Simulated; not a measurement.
Working through vertical energies of changing the electron count of C2H4AlBrO, SMILES C[CH]1[O][Al]1[Br]

Program: an electronic-structure code through its Python package.

The cells in order, each with its output:

**Cell 1**
```python
import dft as az
```

**Cell 2**
```python
def total_energy(molecule, charge=0, unpaired=0):
    calc = molecule.calculation().basis(gaussian="def2-SVPD").functional("r2scan")
    if charge:
        calc = calc.charge(charge)
    if unpaired:
        calc = calc.spin("collinear", total=unpaired)
    return calc.run(threads=1, backend="cpu").report["free_energy_ev"]
```

**Cell 3**
```python
GEOMETRY = """
C    -1.06740   -0.32520    0.07320
C     0.31850   -0.64810   -0.28310
O     1.06070   -0.85040    0.86190
Al    1.74240    0.70890    0.01160
Br    1.92840    3.04760   -0.10360
H    -1.58530    0.23640   -0.81200
H    -1.14360    0.40060    0.94420
H    -1.64570   -1.18820    0.28480
H     0.48050   -1.42790   -0.99410
"""
```

**Cell 4**
```python
c2h4albro = az.Crystal.molecule()
for line in GEOMETRY.strip().splitlines():
    symbol, *xyz = line.split()
    c2h4albro = c2h4albro.atom(symbol, [float(v) for v in xyz])
```

**Cell 5**
```python
# delta-SCF style differences, no relaxation
parent = total_energy(c2h4albro, 0, 0)
cation = total_energy(c2h4albro, 1, 1)
print(f"E(N)   = {parent:.5f} eV")
print(f"E(N-1) = {cation:.5f} eV  (1 unpaired)")
print(f"vertical ionisation energy {cation - parent:.3f} eV")
anion = total_energy(c2h4albro, -1, 1)
print(f"E(N+1) = {anion:.5f} eV  (1 unpaired)")
print(f"vertical electron affinity {parent - anion:.3f} eV" + ("" if anion < parent else " (unbound in this basis)"))
print(f"fundamental gap IP - EA = {cation + anion - 2 * parent:.3f} eV")
```
Output:
```text
E(N)   = -80812.79999 eV
E(N-1) = -80805.13699 eV  (1 unpaired)
vertical ionisation energy 7.663 eV
E(N+1) = -80814.74365 eV  (1 unpaired)
vertical electron affinity 1.944 eV
fundamental gap IP - EA = 5.719 eV
```

At this unrelaxed geometry removing an electron costs 7.66 eV and adding one releases 1.94 eV.

Notes:
- Total energies depend on the basis set; only differences at equal settings carry meaning.
- The geometry is a force-field or estimated start, not a minimum of this method, and the basis set is short of its limit. All parts are taken at fixed geometry, without zero-point energy. At an unrelaxed start these energies can be a whole eV from those at the minimum, and a small affinity can change sign.
- Timing: 2.2 min on 1 thread of Arm Neoverse N1, with other jobs on the host, peak memory 0.38 GiB.
